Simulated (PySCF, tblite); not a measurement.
# C2H8AsB: geometry, infrared bands, NMR shifts and spin-spin couplings

Aim: predict the infrared bands, NMR shifts and spin-spin couplings of C2H8AsB (`[BH2-]1CC[AsH2+]1`).

The runs use tblite 0.8.0 and PySCF 2.14.0, with density-fitted response routines of our own; the level of theory stands in each step. All values are computed, except where a source is named. Atoms are numbered from 0 throughout.

## Step 1: The starting structure

12 atoms, charge 0, multiplicity 1; geometry from: force field or distance geometry start.

Bonds of the start (Å): B0–C1 1.58, C1–C2 1.52, C2–As3 1.95, As3–B0 2.03, B0–H4 1.19, B0–H5 1.20, C1–H6 1.13, C1–H7 1.09, C2–H8 1.12, C2–H9 1.09, As3–H10 1.54, As3–H11 1.56.

## Step 2: Relaxing the molecule with GFN2-xTB

What the job is given:

```
{"job": {"kind": "relax", "xc": "GFN2-xTB", "basis": "xTB"}, "charge": 0, "multiplicity": 1}
B     -0.269900     1.153800    -0.060800
C     -0.934000    -0.129800     0.577200
C     -0.262800    -0.983400    -0.489700
As     1.386800    -0.022100    -0.082700
H     -0.272700     2.053100     0.711700
H     -0.615000     1.421900    -1.180200
H     -0.441300    -0.379000     1.558700
H     -2.017000    -0.171000     0.637600
H     -0.672600    -0.806500    -1.519500
H     -0.259900    -2.047400    -0.268800
H      2.375600     0.195000    -1.240800
H      1.984000    -0.285300     1.331200
```

Launch:

```bash
> OMP_NUM_THREADS=1 python probes_run.py task.json out
```

One launch serves the whole session: the jobs run in the order shown.

The program printed:

```text
step      E/eV     max force
  0    -322.72934    2.504
  1    -322.96269    1.605
  2    -323.37839    1.770
  3    -323.56069    1.301
  4    -323.69251    0.816
  5    -323.78537    0.976
  6    -323.86245    1.045
  7    -323.92806    0.818
  8    -324.00860    0.726
  9    -324.05427    0.567
 10    -324.09183    0.496
 11    -324.14058    0.593
 12    -324.18600    0.657
 13    -324.22616    0.638
 14    -324.26377    0.613
 15    -324.30040    0.584
 16    -324.33174    0.509
 17    -324.36258    0.494
 18    -324.38517    0.442
 19    -324.39879    0.356
 20    -324.41161    0.278
 21    -324.42483    0.443
 22    -324.43970    0.428
 23    -324.45441    0.279
 24    -324.46467    0.187
 25    -324.46827    0.185
 26    -324.47599    0.193
 27    -324.48027    0.203
 28    -324.48345    0.133
 29    -324.48500    0.102
 30    -324.48648    0.093
 31    -324.48803    0.111
 32    -324.48941    0.092
 33    -324.49022    0.081
 34    -324.49069    0.066
 35    -324.49121    0.058
 36    -324.49197    0.073
 37    -324.49285    0.100
 38    -324.49365    0.098
 39    -324.49436    0.068
 40    -324.49514    0.069
 41    -324.49608    0.077
 42    -324.49713    0.102
 43    -324.49817    0.113
 44    -324.49932    0.111
 45    -324.50099    0.124
 46    -324.50349    0.163
 47    -324.50665    0.203
 48    -324.50976    0.175
 49    -324.51226    0.149
 50    -324.51402    0.135
 51    -324.51533    0.115
 52    -324.51661    0.131
 53    -324.51788    0.083
 54    -324.51896    0.071
 55    -324.51936    0.066
 56    -324.51970    0.055
 57    -324.52001    0.045
 58    -324.52032    0.040
 59    -324.52053    0.032
 60    -324.52067    0.030
 61    -324.52081    0.029
 62    -324.52098    0.029
 63    -324.52118    0.036
 64    -324.52141    0.045
 65    -324.52172    0.052
 66    -324.52223    0.063
 67    -324.52321    0.093
 68    -324.52515    0.128
 69    -324.52725    0.216
 70    -324.52988    0.190
 71    -324.53328    0.128
 72    -324.53514    0.275
 73    -324.53821    0.165
 74    -324.54120    0.129
 75    -324.54441    0.177
 76    -324.54650    0.181
 77    -324.54954    0.167
 78    -324.55445    0.134
 79    -324.55637    0.123
 80    -324.55759    0.146
 81    -324.55893    0.087
 82    -324.56013    0.111
 83    -324.56109    0.074
 84    -324.56188    0.090
 85    -324.56327    0.096
 86    -324.56433    0.100
 87    -324.56566    0.127
 88    -324.56667    0.115
 89    -324.56740    0.104
 90    -324.56793    0.070
 91    -324.56853    0.053
 92    -324.56919    0.074
 93    -324.56947    0.064
 94    -324.56976    0.045
 95    -324.56998    0.034
 96    -324.57025    0.032
 97    -324.57060    0.032
 98    -324.57099    0.037
 99    -324.57128    0.037
100    -324.57146    0.072
101    -324.57163    0.048
102    -324.57180    0.031
103    -324.57213    0.022
104    -324.57260    0.047
105    -324.57307    0.055
106    -324.57345    0.026
107    -324.57365    0.034
108    -324.57371    0.043
109    -324.57379    0.022
110    -324.57383    0.016
111    -324.57389    0.014
112    -324.57398    0.019
113    -324.57406    0.018
114    -324.57412    0.038
115    -324.57415    0.022
116    -324.57419    0.018
117    -324.57423    0.016
118    -324.57426    0.024
119    -324.57433    0.031
120    -324.57442    0.034
121    -324.57459    0.033
122    -324.57483    0.043
123    -324.57511    0.044
124    -324.57530    0.030
125    -324.57537    0.010
126    -324.57539    0.005
```

Hardware: 1 thread of Arm Neoverse N1, shared host.

Relaxation path: (not every step is listed)

```csv
step,energy from step 0 (eV),largest force (eV/Å)
0,0.0000,2.5039
1,-0.2334,1.6045
2,-0.6491,1.7697
3,-0.8314,1.3014
4,-0.9632,0.8161
5,-1.0560,0.9755
6,-1.1331,1.0449
7,-1.1987,0.8184
8,-1.2793,0.7255
19,-1.6695,0.3560
30,-1.7571,0.0927
41,-1.7667,0.0773
52,-1.7873,0.1308
63,-1.7918,0.0361
74,-1.8119,0.1290
85,-1.8339,0.0955
96,-1.8409,0.0322
107,-1.8443,0.0343
118,-1.8449,0.0235
121,-1.8453,0.0330
122,-1.8455,0.0425
123,-1.8458,0.0444
124,-1.8460,0.0303
125,-1.8460,0.0105
126,-1.8461,0.0054
```

Close pairs (by a distance rule), those that changed most:

```csv
bond,before (Å),after (Å),change (Å)
B0–As3,2.032,3.441,+1.409
As3–H11,1.557,1.508,-0.050
C2–As3,1.952,1.988,+0.036
As3–H10,1.538,1.508,-0.030
B0–H5,1.202,1.172,-0.030
C2–H8,1.122,1.094,-0.028
C1–H6,1.126,1.099,-0.027
B0–H4,1.186,1.170,-0.016
```

The next job starts from the end point, and lists it.

## Step 3: Infrared spectrum with GFN2-xTB

What the job is given:

```
{"job": {"kind": "ir", "xc": "GFN2-xTB", "basis": "xTB"}, "charge": 0, "multiplicity": 1}
B     -1.032781     1.559021     0.173131
C     -0.830438     0.044672     0.518315
C      0.028933    -0.769289    -0.451115
As     1.897871    -0.096968    -0.541501
H     -1.737970     2.206304     0.845400
H     -0.484212     2.046861    -0.739973
H     -0.383484    -0.010976     1.520442
H     -1.807875    -0.440014     0.631629
H     -0.397225    -0.710420    -1.457182
H      0.039277    -1.825390    -0.162093
H      2.430226    -1.358573    -1.173024
H      2.278875    -0.645913     0.809943
```

The program printed:

```text
mode    cm-1     km/mol
  1     109.9      0.54
  2     116.2      1.79
  3     147.3      0.03
  4     207.8      0.78
  5     356.2      1.18
  6     509.8     34.13
  7     606.0     13.33
  8     665.6     11.49
  9     733.4     56.85
 10     798.1     50.17
 11     849.1     61.40
 12     877.4    160.14
 13     942.2      3.31
 14    1011.3    142.52
 15    1065.4     33.76
 16    1073.2     10.37
 17    1160.2     10.84
 18    1192.3     60.61
 19    1248.7      4.13
 20    1309.4     19.55
 21    1440.7     20.62
 22    1462.6      2.77
 23    1886.5    971.89
 24    1896.0    573.79
 25    2618.4     86.86
 26    2661.7    158.47
 27    2888.4     35.92
 28    2909.8     53.61
 29    2926.2     58.21
 30    2935.5     44.23
```

Which atoms move in the most intense modes:

```csv
cm⁻¹,km/mol,atoms
849,61.4,"C2 20 %, B0 19 %, H4 15 %, H9 11 %"
877,160.1,"H5 19 %, B0 18 %, H4 13 %, C1 10 %"
1011,142.5,"H11 49 %, H10 49 %"
1192,60.6,"H4 40 %, H5 35 %, B0 19 %"
1886,971.9,"H10 54 %, H11 44 %"
1896,573.8,"H11 54 %, H10 44 %"
2618,86.9,"H5 77 %, H4 19 %"
2662,158.5,"H4 74 %, H5 16 %, B0 11 %"
```

The optimised geometry no longer has the bonds of the starting formula, so what follows describes that rearranged structure.

## Step 4: Shielding tensors: PBE0/pcSseg-1

Settings changed since step 3:

```diff
@@ -1,2 +1,2 @@
-{"job": {"kind": "ir", "xc": "GFN2-xTB", "basis": "xTB"}, "charge": 0, "multiplicity": 1}
+{"job": {"kind": "nmr", "xc": "PBE0", "basis": "pcSseg-1"}, "charge": 0, "multiplicity": 1}
 B     -1.032781     1.559021     0.173131
```

Method: GIAO PBE0/pcSseg-1 NMR shielding, non-relativistic, gas phase.

The program printed:

```text
coarse grid: 42648 points
cycle   1  E = -2341.0082137095  dE = -7.663e-01  |g| = 7.252e-01  |ddm| = 2.971e+00
cycle   2  E = -2340.9999182918  dE =  8.295e-03  |g| = 5.865e-01  |ddm| = 6.438e-01
cycle   3  E = -2341.0420003143  dE = -4.208e-02  |g| = 1.345e-01  |ddm| = 4.965e-01
cycle   4  E = -2341.0462344482  dE = -4.234e-03  |g| = 3.513e-02  |ddm| = 1.566e-01
cycle   5  E = -2341.0465228913  dE = -2.884e-04  |g| = 5.468e-03  |ddm| = 3.044e-02
cycle   6  E = -2341.0465297399  dE = -6.849e-06  |g| = 1.256e-03  |ddm| = 6.993e-03
final grid: 89680 points
cycle   7  E = -2341.0465422041  dE =  4.656e-08  |g| = 1.376e-03  |ddm| = 2.710e-03
cycle   8  E = -2341.0465420513  dE =  1.528e-07  |g| = 1.608e-03  |ddm| = 2.710e-03
cycle   9  E = -2341.0465426973  dE = -6.460e-07  |g| = 8.496e-05  |ddm| = 1.395e-03
cycle  10  E = -2341.0465426985  dE = -1.181e-09  |g| = 1.193e-05  |ddm| = 8.033e-05
cycle  11  E = -2341.0465426985  dE = -3.820e-11  |g| = 2.835e-06  |ddm| = 1.407e-05
converged SCF energy = -2341.0465426985

GIAO shielding tensors (ppm)
atom      isotropic    diamagn.    paramagn.     s11        s22        s33       span
  0 B        7.665     192.118    -184.453    -72.860    -31.003    126.859    199.719
  1 C      151.289     250.136     -98.847    120.187    156.899    176.782     56.595
  2 C      168.653     246.842     -78.189    153.556    169.468    182.935     29.379
  3 As    1718.381    2874.700   -1156.319   1538.121   1682.782   1934.239    396.118
  4 H       23.675      29.277      -5.602     16.485     26.659     27.880     11.395
  5 H       23.379      29.189      -5.810     13.558     26.497     30.082     16.524
  6 H       30.218      30.694      -0.476     24.093     30.272     36.289     12.196
  7 H       29.286      29.708      -0.423     23.270     27.937     36.651     13.380
  8 H       30.227      30.640      -0.413     24.895     28.641     37.145     12.250
  9 H       29.047      30.625      -1.579     22.287     28.460     36.393     14.106
 10 H       28.408      28.844      -0.435     21.366     23.800     40.059     18.693
 11 H       28.986      29.455      -0.469     21.815     24.954     40.188     18.372
```

Run time: 29 s. Hardware: 1 thread of Arm Neoverse N1, shared host; peak memory 0.68 GiB.

The references, computed at this level on geometries of the same kind, shield at (ppm): 1H TMS 31.72, 13C TMS 186.9, 11B BF3·OEt2 100.1, 75As AsH3 1989. Their shielding less the atom's gives the shift. The references are single molecules in the gas phase. Shifts against hydride references such as AlH4− lie on their own scale. Each atom is listed at this fixed geometry, with no averaging over motion; a spectrum would average atoms that exchange fast.

```csv
atoms,σ (ppm),δ (ppm)
C1,151.3,35.6
C2,168.7,18.3
H5,23.38,8.34
H4,23.67,8.04
H10,28.41,3.31
H11,28.99,2.73
H9,29.05,2.67
H7,29.29,2.43
H6,30.22,1.50
H8,30.23,1.49
B0,7.7,92.4
As3,1718,270
```

Charges from the same density, by scheme (e):

```csv
atoms,Mulliken,IAO,Hirshfeld,ESP fit
B0,0.18,0.07,0.16,0.43
C1,-0.46,-0.41,-0.14,-0.16
C2,-0.35,-0.41,-0.12,0.08
As3,-0.04,0.20,0.13,-0.20
```

Mayer bond orders: B0–C1 1.00, C1–C2 1.02, C2–As3 1.01, As3–B0 0.00.


The fields below are evaluated on a grid from the run's orbitals.

Frontier orbitals at PBE0/pcSseg-1, with the share of their density that lies nearest to each atom:

```csv
orbital,energy (eV),lies on
HOMO,-7.24,"As3 59 %; C2 10 %; H10, H11 about 9 % each"
LUMO,-1.45,"B0 51 %; H4, H5 about 15 % each; H6, H7 about 6 % each"
```

ELF in a plane through or near 6 of the atoms.

Values, 10 rows by 14 columns:
```
0.00 0.00 0.00 0.00 0.00 0.00 0.00 0.00 0.00 0.00 0.00 0.00 0.00 0.00
0.00 0.00 0.00 0.03 0.56 0.80 0.46 0.01 0.00 0.01 0.00 0.00 0.00 0.00
0.00 0.00 0.01 0.24 0.87 0.95 0.93 0.07 0.38 0.42 0.06 0.01 0.00 0.00
0.00 0.00 0.24 0.52 0.22 0.56 0.73 0.04 0.71 0.57 0.75 0.91 0.04 0.00
0.00 0.03 0.91 0.98 0.18 0.33 0.57 0.10 0.70 0.58 1.00 1.00 0.27 0.00
0.00 0.01 0.70 0.92 0.32 0.62 0.67 0.82 0.65 0.63 0.83 0.98 0.05 0.00
0.00 0.00 0.01 0.02 0.12 0.93 0.75 0.68 0.83 0.63 0.02 0.02 0.00 0.00
0.00 0.00 0.00 0.00 0.58 0.99 0.80 0.06 0.99 0.98 0.11 0.00 0.00 0.00
0.00 0.00 0.00 0.00 0.01 0.18 0.03 0.00 0.30 0.15 0.00 0.00 0.00 0.00
0.00 0.00 0.00 0.00 0.00 0.00 0.00 0.00 0.00 0.00 0.00 0.00 0.00 0.00
```
The map spans 11.1 Å across and 8.2 Å up, centred on the molecule. Atoms in the plane (x, y in Å): B0 (1.8, 0.6), C1 (0.8, -0.5), As3 (-1.6, 1.1), H4 (2.9, 0.6), H7 (1.3, -1.5), H9 (-1.2, -1.4).

log10 of the density (e/Å³) in the same plane.

Ten even steps from '0' (-4.0) to '9' (2.0):
```
0000000011110000000000000000
0000001222222110000000000000
0000012333333221111110000000
0000123344444332232221100000
0001233455554433343332210000
0011234566665444455443321100
0012345578865444555554432100
0012355679975445566666532100
0022456667765555668666542100
0012355556666666666665432100
0012345555666666766555432100
0011234445566667765544321100
0001123345666666765433211000
0000012245666556665432110000
0000001234555445555431000000
0000000123444334444321000000
0000000012222222332210000000
0000000001111111111100000000
0000000000000000000000000000
0000000000000000000000000000
```
The map spans 11.1 Å across and 8.2 Å up, centred on the molecule. Atoms in the plane (x, y in Å): B0 (1.8, 0.6), C1 (0.8, -0.5), As3 (-1.6, 1.1), H4 (2.9, 0.6), H7 (1.3, -1.5), H9 (-1.2, -1.4).

On the surface of density 0.002 e/bohr³ the electrostatic potential runs from -0.79 V near As3 to 1.55 V near B0.

## Step 5: J couplings: B3LYP/pcSseg-1+pcJ-1

Settings changed since step 4:

```diff
@@ -1,2 +1,2 @@
-{"job": {"kind": "nmr", "xc": "PBE0", "basis": "pcSseg-1"}, "charge": 0, "multiplicity": 1}
+{"job": {"kind": "j", "xc": "B3LYP", "basis": "pcJ-1"}, "charge": 0, "multiplicity": 1}
 B     -1.032781     1.559021     0.173131
```

Level: B3LYP/pcJ-1 As:pcSseg-1 indirect spin-spin coupling, non-relativistic, gas phase.

The program printed:

```text
coarse grid: 42648 points
cycle   1  E = -2341.4920663270  dE = -7.948e-01  |g| = 7.967e-01  |ddm| = 2.722e+00
cycle   2  E = -2341.4666916832  dE =  2.537e-02  |g| = 7.141e-01  |ddm| = 7.724e-01
cycle   3  E = -2341.5355198736  dE = -6.883e-02  |g| = 1.721e-01  |ddm| = 6.215e-01
cycle   4  E = -2341.5427925030  dE = -7.273e-03  |g| = 4.584e-02  |ddm| = 1.978e-01
cycle   5  E = -2341.5432457579  dE = -4.533e-04  |g| = 8.327e-03  |ddm| = 3.797e-02
cycle   6  E = -2341.5432618125  dE = -1.605e-05  |g| = 1.773e-03  |ddm| = 9.743e-03
cycle   7  E = -2341.5432625042  dE = -6.918e-07  |g| = 4.777e-04  |ddm| = 1.599e-03
final grid: 89680 points
cycle   8  E = -2341.5432586614  dE = -2.862e-08  |g| = 5.749e-04  |ddm| = 1.823e-03
cycle   9  E = -2341.5432586355  dE =  2.594e-08  |g| = 7.246e-04  |ddm| = 1.203e-03
cycle  10  E = -2341.5432587239  dE = -8.841e-08  |g| = 5.729e-05  |ddm| = 5.950e-04
cycle  11  E = -2341.5432587247  dE = -8.263e-10  |g| = 1.458e-05  |ddm| = 6.209e-05
converged SCF energy = -2341.5432587247

Indirect spin-spin couplings (Hz)
  i      j    bonds     total        FC       PSO       DSO        SD
  0 B    1 C    1     48.600    50.917    -2.777     0.186     0.274
  0 B    2 C    2     -1.372    -1.367    -0.030     0.029    -0.004
  0 B    4 H    1    129.674   130.626    -1.912     0.403     0.558
  0 B    5 H    1    131.965   132.844    -1.971     0.517     0.575
  0 B    6 H    2     -3.753    -3.840     0.042    -0.181     0.226
  0 B    7 H    2     -3.652    -3.511    -0.015    -0.277     0.151
  0 B    8 H    3      2.928     3.024    -0.140     0.069    -0.025
  0 B    9 H    3     10.535    10.531     0.501    -0.509     0.013
  0 B   10 H    2      0.447     0.962     0.256    -0.760    -0.011
  0 B   11 H    2     -0.213    -0.058     0.122    -0.275    -0.003
  1 C    2 C    1     33.279    33.227    -0.199     0.251         -
  1 C    4 H    2      5.714     6.134    -0.306    -0.114         -
  1 C    5 H    2      3.788     4.169    -0.311    -0.070         -
  1 C    6 H    1    118.040   115.587     1.557     0.896         -
  1 C    7 H    1    123.612   121.319     1.477     0.816         -
  1 C    8 H    2     -2.929    -3.142     0.234    -0.021         -
  1 C    9 H    2     -3.489    -3.645     0.213    -0.057         -
  1 C   10 H    3     10.264    10.653     0.215    -0.603         -
  1 C   11 H    3      1.785     1.719     0.026     0.040         -
  2 C    4 H    3     10.119    10.068     0.283    -0.231         -
  2 C    5 H    3      8.336     8.178    -0.027     0.185         -
  2 C    6 H    2     -4.231    -4.479     0.171     0.077         -
  2 C    7 H    2     -0.731    -0.979     0.250    -0.002         -
  2 C    8 H    1    139.594   137.460     0.983     1.151         -
  2 C    9 H    1    142.517   140.448     0.938     1.131         -
  2 C   10 H    2     -1.034    -1.015     0.079    -0.098         -
  2 C   11 H    2     -1.758    -1.788     0.134    -0.104         -
  4 H    5 H    2      5.424     5.476     1.926    -1.978         -
  4 H    6 H    3      0.523     0.406     0.508    -0.391         -
  4 H    7 H    3      1.749     1.724     0.419    -0.394         -
  4 H    8 H    4     -0.180    -0.239     0.947    -0.888         -
  4 H    9 H    4      1.983     1.951     1.339    -1.307         -
  4 H   10 H    3     -1.029    -0.088     0.889    -1.830         -
  4 H   11 H    3      0.015     0.206     0.553    -0.745         -
  5 H    6 H    3      1.128     1.020     1.488    -1.380         -
  5 H    7 H    3      2.538     2.525     1.675    -1.661         -
  5 H    8 H    4      0.201    -0.155    -0.558     0.914         -
  5 H   10 H    3     -0.806     0.879     0.691    -2.376         -
  5 H   11 H    3     -0.952     0.135     0.549    -1.637         -
  6 H    7 H    2    -23.044   -23.551     2.263    -1.757         -
  6 H    8 H    3     16.164    15.921     2.735    -2.492         -
  6 H    9 H    3      4.785     4.413     0.407    -0.035         -
  6 H   10 H    4     -0.292     1.077     0.832    -2.201         -
  6 H   11 H    4      0.854    -0.088    -1.055     1.997         -
  7 H    8 H    3      3.323     3.047     0.573    -0.297         -
  7 H    9 H    3      4.302     4.014     0.171     0.117         -
  7 H   10 H    4      3.236     3.857     1.084    -1.704         -
  7 H   11 H    4     -0.499    -0.497     0.939    -0.942         -
  8 H    9 H    2    -12.194   -13.254     2.500    -1.440         -
  8 H   10 H    3      0.792     0.824     0.241    -0.273         -
  8 H   11 H    3     12.342    14.006     1.754    -3.417         -
  9 H   10 H    3      5.488     4.801    -0.493     1.180         -
  9 H   11 H    3      5.844     5.340    -0.327     0.832         -
 10 H   11 H    2    -14.051   -13.861     0.381    -0.572         -
```

Wall time 50 s (1 thread of Arm Neoverse N1, shared host); peak memory 0.91 GiB.

A choice of the couplings up to four bonds, sorted by the number of bonds; isotopes 11B, 13C, 1H:

```csv
pair,bonds,J (Hz),Fermi contact (Hz),dihedral (°)
C2–H9,1,142.5,140.4,–
C2–H8,1,139.6,137.5,–
B0–H5,1,132.0,132.8,–
B0–H4,1,129.7,130.6,–
C1–H7,1,123.6,121.3,–
C1–H6,1,118.0,115.6,–
B0–C1,1,48.6,50.9,–
C1–C2,1,33.3,33.2,–
H6–H7,2,-23.0,-23.6,–
H10–H11,2,-14.1,-13.9,–
H8–H9,2,-12.2,-13.3,–
C1–H4,2,5.7,6.1,–
H4–H5,2,5.4,5.5,–
C2–H6,2,-4.2,-4.5,–
C1–H5,2,3.8,4.2,–
B0–H6,2,-3.8,-3.8,–
B0–H7,2,-3.7,-3.5,–
H6–H8,3,16.2,15.9,-179
H8–H11,3,12.3,14.0,-166
B0–H9,3,10.5,10.5,–
C1–H10,3,10.3,10.7,–
C2–H4,3,10.1,10.1,–
C2–H5,3,8.3,8.2,–
H9–H11,3,5.8,5.3,-49
H9–H10,3,5.5,4.8,40
H6–H9,3,4.8,4.4,63
H7–H10,4,3.2,3.9,–
H4–H9,4,2.0,2.0,–
```

The spin-dipole term was solved for some atoms only; pairs without it lack that part.

The response was solved for the nuclei of B, C, H alone, so couplings that need other nuclei can be missing.

Quadrupole couplings from the field gradients of the same density:

```csv
atom,isotope,eQq/h (MHz),η
As3,75As,-187.5,0.05
B0,11B,6.034,0.01
```

## Step 6: Outcome

| quantity | value |
| --- | --- |
| strongest single infrared mode (GFN2-xTB) | 1886 cm⁻¹, 972 km/mol |
| zero-point energy (GFN2-xTB) | 55.2 kcal/mol |
| 13C shifts against TMS (PBE0/pcSseg-1) | 35.6, 18.3 ppm |
| 1H shifts against TMS (PBE0/pcSseg-1) | 8.34, 8.04, 3.31, 2.73, 2.67, 2.43, 1.50, 1.49 ppm |
| 11B shifts against BF3·OEt2 (PBE0/pcSseg-1) | 92.4 ppm |
| 75As shifts against AsH3 (PBE0/pcSseg-1) | 270 ppm |
| surface potential, least and greatest | -0.79 V and 1.55 V |
| largest coupling of the table (B3LYP/pcSseg-1+pcJ-1) | 1J(C,H) C2–H9, 142.5 Hz |

In words: Over 126 steps the energy fell by 1.846 eV; of the close pairs, B0–As3 changed most, 2.032 to 3.441 Å. No mode is imaginary among the 30: a minimum at this level. The strongest single mode, at 1886 cm⁻¹, moves mainly H10 and H11. Unscaled tight-binding wavenumbers are off by several per cent, some by more. Its intensities can rank the bands wrongly. The structure rearranged or came apart on optimisation; the results belong to the end geometry, not to the formula as drawn. Shifts at one fixed geometry are not the observed spectrum, which averages over the motion. At PBE0/pcSseg-1: The largest span, 396 ppm, is at As3, where the paramagnetic term is -1156 ppm. By nearest atom (PBE0/pcSseg-1), the HOMO sits on As3 59 %; C2 10 % and the LUMO on B0 51 %; H4, H5 about 15 % each. Of the pairs tabulated at B3LYP/pcSseg-1+pcJ-1, C2–H9 couples most strongly (142.5 Hz; Fermi contact 140.4 Hz). Spin-orbit coupling is left out, which matters for shieldings and couplings at and beside the heavy atoms.
